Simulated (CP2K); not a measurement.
**MNDO run of BGePH5 (SMILES B[PH][GeH2])**

Aim: the energy difference between two shapes of BGePH5 at MNDO, from 2 runs. 

Program for the calculation: CP2K 2026.2.

1 further run of the same task is left out (set aside as unsound or not needed).

## Step 1: The structure to begin with

BGePH5: 8 atoms, total charge 0, spin state doublet. As SMILES, `B[PH][GeH2]`. The shape comes from GFN2-xTB, which is rough for such elements, and wasn't checked as a minimum. This is one conformer, not always the lowest.

Bond lengths: B1–P2 1.838 Å, P2–Ge3 2.298 Å, B1–H4 1.170 Å, B1–H5 1.168 Å, P2–H6 1.388 Å, Ge3–H7 1.568 Å, Ge3–H8 1.562 Å. Angles: B1–P2–Ge3 110.6°, B1–P2–H6 103.6°, Ge3–P2–H6 102.5°, P2–B1–H4 118.1°, P2–B1–H5 121.1°, P2–Ge3–H7 100.9°, P2–Ge3–H8 100.0°, H4–B1–H5 120.7°, H7–Ge3–H8 96.7°.

## Step 2: Energy and forces at MNDO

File molecule.pdb:

```
HETATM    1 B    MOL A   1      -1.261   0.873  -0.712  1.00  0.00           B
HETATM    2 P    MOL A   1      -0.066   0.525   0.640  1.00  0.00           P
HETATM    3 Ge   MOL A   1       1.347  -1.188   0.047  1.00  0.00          GE
HETATM    4 H    MOL A   1      -1.907  -0.014  -1.117  1.00  0.00           H
HETATM    5 H    MOL A   1      -1.435   1.962  -1.097  1.00  0.00           H
HETATM    6 H    MOL A   1       0.776   1.628   0.622  1.00  0.00           H
HETATM    7 H    MOL A   1       2.156  -1.379   1.377  1.00  0.00           H
HETATM    8 H    MOL A   1       0.389  -2.407   0.239  1.00  0.00           H
END
```

File job.inp:

```
&GLOBAL
  PROJECT_NAME job
  RUN_TYPE ENERGY_FORCE
  PRINT_LEVEL MEDIUM
&END GLOBAL
&FORCE_EVAL
  METHOD QS
  &DFT
    CHARGE 0
    MULTIPLICITY 2
    SPIN_POLARIZED T
    &QS
      METHOD MNDO
      EPS_DEFAULT 1.0E-10
      &SE
        &COULOMB
          CUTOFF [angstrom] 50
          RC_RANGE [angstrom] 0
        &END COULOMB
        &EXCHANGE
          CUTOFF [angstrom] 50
          RC_RANGE [angstrom] 0
        &END EXCHANGE
      &END SE
    &END QS
    &POISSON
      PERIODIC NONE
      POISSON_SOLVER ANALYTIC
    &END POISSON
    ! SCF settings
    &SCF
      SCF_GUESS ATOMIC
      EPS_SCF 1.0E-07
      MAX_SCF 30
      &OT ON
        MINIMIZER CG
        PRECONDITIONER FULL_SINGLE_INVERSE
      &END OT
      &OUTER_SCF
        EPS_SCF 1.0E-07
        MAX_SCF 8
      &END OUTER_SCF
    &END SCF
    ! extra output
    &PRINT
      &MOMENTS
        PERIODIC F
        REFERENCE COM
        MAX_MOMENT 1
      &END MOMENTS
      &MO_CUBES
        NLUMO 5
        NHOMO -1
        WRITE_CUBE F
      &END MO_CUBES
      &HIRSHFELD OFF
      &END HIRSHFELD
    &END PRINT
  &END DFT
  ! atoms, cell and kinds
  &SUBSYS
    ! box in angstrom
    &CELL
      ABC [angstrom] 14.1 14.4 12.5
      PERIODIC NONE
    &END CELL
    &TOPOLOGY
      COORD_FILE_NAME molecule.pdb
      COORD_FILE_FORMAT PDB
      CONN_FILE_FORMAT OFF
      &CENTER_COORDINATES
      &END CENTER_COORDINATES
    &END TOPOLOGY
  &END SUBSYS
  &PRINT
    &FORCES ON
    &END FORCES
  &END PRINT
&END FORCE_EVAL
```

Started as:

```bash
$ OMP_NUM_THREADS=1 cp2k.psmp -i job.inp -o job.out
```

The program printed (excerpt; [...] marks lines left out):

```text
CP2K| version string:                                       CP2K version 2026.2
[...]
 GLOBAL| Method name                                                        CP2K
[...]
 GLOBAL| Run type                                                   ENERGY_FORCE
[...]
                             - Atoms:                                          8
[...]
                             - Spherical basis functions:                     17
[...]
 Number of electrons:                                                          9
[...]
     1 OT CG       0.80E-01    0.0     0.16010694       -11.0896372723 -1.11E+01
[...]
    14 OT CG       0.83E+00    0.0     0.00000007       -13.8076504939 -3.52E-12
  *** SCF run converged in    14 steps ***
  Core-core repulsion energy [eV]:                            630.76224999420788
  Core Hamiltonian energy [eV]:                              -546.29962390872493
  Two-electron integral energy [eV]:                         -920.37580766518420
  Electronic energy [eV]:                                   -1006.48752774131708
  Total energy [eV]:                                         -375.72527774710909
  Atomic reference energy [eV]:                               377.39563649908058
  Heat of formation [kcal/mol]:                                38.51939094815309
[...]
 SE_DIPOLE| Moment [Debye]         -3.87317781       1.01121498       4.15202734
 SE_DIPOLE| Derivative [a.u.]       0.00000000       0.00000000       0.00000000
 *** WARNING in qs_scf_post_se.F:140 :: Printing of MO cube files not ***
 *** implemented for Semi-Empirical method.                           ***
 ENERGY| Total FORCE_EVAL ( QS ) energy [hartree]            -13.807650493916253
 FORCES| Atomic forces [hartree/bohr]
 FORCES|   Atom     x               y               z               |f|
 FORCES|      1  1.62936887E-02 -6.50510166E-03  3.03006209E-02   3.50132584E-02
 FORCES|      2  3.28946949E-03  2.34938154E-02 -4.84810079E-02   5.39739576E-02
 FORCES|      3 -2.21931607E-02 -2.14136156E-02  5.12444717E-02   5.98086549E-02
 FORCES|      4  5.67024602E-03  5.54791831E-03  2.32032345E-03   8.26528816E-03
 FORCES|      5  3.49894099E-03 -6.95513004E-03  1.73252926E-03   7.97609426E-03
 FORCES|      6 -1.89849355E-02 -1.71691717E-02  4.35622340E-03   2.59650711E-02
 FORCES|      7 -2.98528359E-03  7.00853863E-03 -2.67687302E-02   2.78315729E-02
 FORCES|      8  1.54110347E-02  1.59927467E-02 -1.47044306E-02   2.66362200E-02
 FORCES| Sum     1.59594560E-16 -3.05311332E-16 -1.87350135E-16
 FORCES| Total atomic force                                       3.92154952E-16
[...]
```

It took 1.1 s on 1 thread of Arm Neoverse V1, shared host.

## Step 3: The distorted shape, same level

File molecule.pdb:

```
HETATM    1 B    MOL A   1      -1.094   0.786  -0.807  1.00  0.00           B
HETATM    2 P    MOL A   1       0.036   0.592   0.555  1.00  0.00           P
HETATM    3 Ge   MOL A   1       1.391  -1.219   0.137  1.00  0.00          GE
HETATM    4 H    MOL A   1      -1.859  -0.060  -1.157  1.00  0.00           H
HETATM    5 H    MOL A   1      -1.399   1.990  -1.079  1.00  0.00           H
HETATM    6 H    MOL A   1       0.701   1.692   0.715  1.00  0.00           H
HETATM    7 H    MOL A   1       2.134  -1.383   1.304  1.00  0.00           H
HETATM    8 H    MOL A   1       0.255  -2.337   0.219  1.00  0.00           H
END
```

File gas.inp:

```
&FORCE_EVAL
  METHOD QUICKSTEP
  &DFT
    MULTIPLICITY 2
    SPIN_POLARIZED T
    # Quickstep
    &QS
      METHOD MNDO
      EPS_DEFAULT 1.0E-10
      &SE
        &COULOMB
          CUTOFF [angstrom] 50
          RC_RANGE [angstrom] 0
        &END COULOMB
        &EXCHANGE
          CUTOFF [angstrom] 50
          RC_RANGE [angstrom] 0
        &END EXCHANGE
      &END SE
    &END QS
    &POISSON
      PERIODIC NONE
      POISSON_SOLVER ANALYTIC
    &END POISSON
    &SCF
      SCF_GUESS ATOMIC
      EPS_SCF 1.0E-07
      MAX_SCF 30
      &OT
        MINIMIZER CG
        PRECONDITIONER FULL_SINGLE_INVERSE
      &END OT
      &OUTER_SCF
        EPS_SCF 1.0E-07
        MAX_SCF 8
      &END OUTER_SCF
    &END SCF
    # extra output
    &PRINT
      &MOMENTS
        PERIODIC F
        REFERENCE COM
        MAX_MOMENT 1
      &END MOMENTS
      &MO_CUBES
        NLUMO 5
        NHOMO -1
        WRITE_CUBE F
      &END MO_CUBES
      &HIRSHFELD OFF
      &END HIRSHFELD
    &END PRINT
  &END DFT
  &SUBSYS
    &CELL
      ABC 14 14.3 12.5
      PERIODIC NONE
    &END CELL
    &TOPOLOGY
      COORD_FILE_NAME molecule.pdb
      COORD_FILE_FORMAT PDB
      CONN_FILE_FORMAT OFF
      &CENTER_COORDINATES
      &END CENTER_COORDINATES
    &END TOPOLOGY
  &END SUBSYS
  &PRINT
    &FORCES ON
    &END FORCES
  &END PRINT
&END FORCE_EVAL

&GLOBAL
  PROJECT gas
  RUN_TYPE ENERGY_FORCE
  PRINT_LEVEL MEDIUM
&END GLOBAL
```

Started as:

```bash
$ OMP_NUM_THREADS=1 cp2k.psmp gas.inp > gas.out
```

The program printed (excerpt; [...] marks lines left out):

```text
CP2K| version string:                                       CP2K version 2026.2
[...]
 GLOBAL| Method name                                                        CP2K
[...]
 GLOBAL| Run type                                                   ENERGY_FORCE
[...]
                             - Atoms:                                          8
[...]
                             - Spherical basis functions:                     17
[...]
 Number of electrons:                                                          9
[...]
     1 OT CG       0.80E-01    0.0     0.16235960       -11.0522198495 -1.11E+01
[...]
    14 OT CG       0.82E+00    0.0     0.00000005       -13.8044573101 -1.49E-12
  *** SCF run converged in    14 steps ***
  Core-core repulsion energy [eV]:                            637.61043914991774
  Core Hamiltonian energy [eV]:                              -546.58115615460645
  Two-electron integral energy [eV]:                         -933.33533958362568
  Electronic energy [eV]:                                   -1013.24882594641917
  Total energy [eV]:                                         -375.63838679650161
  Atomic reference energy [eV]:                               377.39563649908058
  Heat of formation [kcal/mol]:                                40.52314402955376
[...]
 *** WARNING in qs_scf_post_se.F:140 :: Printing of MO cube files not ***
 *** implemented for Semi-Empirical method.                           ***
 ENERGY| Total FORCE_EVAL ( QS ) energy [hartree]            -13.804457310097568
 FORCES| Atomic forces [hartree/bohr]
 FORCES|   Atom     x               y               z               |f|
 FORCES|      1 -3.13727344E-02  4.87000855E-02  2.52180240E-02   6.31814492E-02
 FORCES|      2 -7.92152268E-03 -2.96362130E-02 -3.97057111E-02   5.01756827E-02
 FORCES|      3 -5.74045591E-02 -1.17810838E-02 -6.58435016E-04   5.86047001E-02
 FORCES|      4  2.36057653E-02  8.83636329E-03  6.55720476E-04   2.52139533E-02
 FORCES|      5  1.77408935E-02 -4.98229194E-02  1.70666006E-03   5.29147927E-02
 FORCES|      6  7.07777764E-03  1.78863554E-02  2.83504192E-03   1.94436136E-02
 FORCES|      7  2.25990165E-02 -2.06568854E-03  1.90374641E-02   2.96210678E-02
 FORCES|      8  2.56753633E-02  1.78831004E-02 -9.08876445E-03   3.25827439E-02
 FORCES| Sum    -8.32667268E-17 -5.55111512E-17 -7.28583860E-17
 FORCES| Total atomic force                                       1.23786833E-16
[...]
```

Wall time 1.1 s (1 thread of Arm Neoverse V1, shared host).

## Step 4: Outcome

Level: MNDO.

| quantity | value |
| --- | --- |
| first shape: total energy | -13.80765 Eh |
| first shape: dipole moment | 5.77 D |
| first shape: heat of formation at this unrelaxed shape | 38.5 kcal/mol |
| first shape: largest force on an atom | 3.075 eV/Å |
| distorted shape: total energy | -13.80446 Eh |
| distorted shape: dipole moment | 5.87 D |
| distorted shape: heat of formation at this unrelaxed shape | 40.5 kcal/mol |
| distorted shape: largest force on an atom | 3.249 eV/Å |
| energy change with the atoms displaced | 0.087 eV |

**Reading.** With the atoms displaced the energy rises by 0.09 eV (2.0 kcal/mol). The first shape isn't relaxed at this level, so the change isn't measured from a minimum. The largest force (first shape) is 3.08 eV/Å: the shape isn't a stationary point for this species at this level.
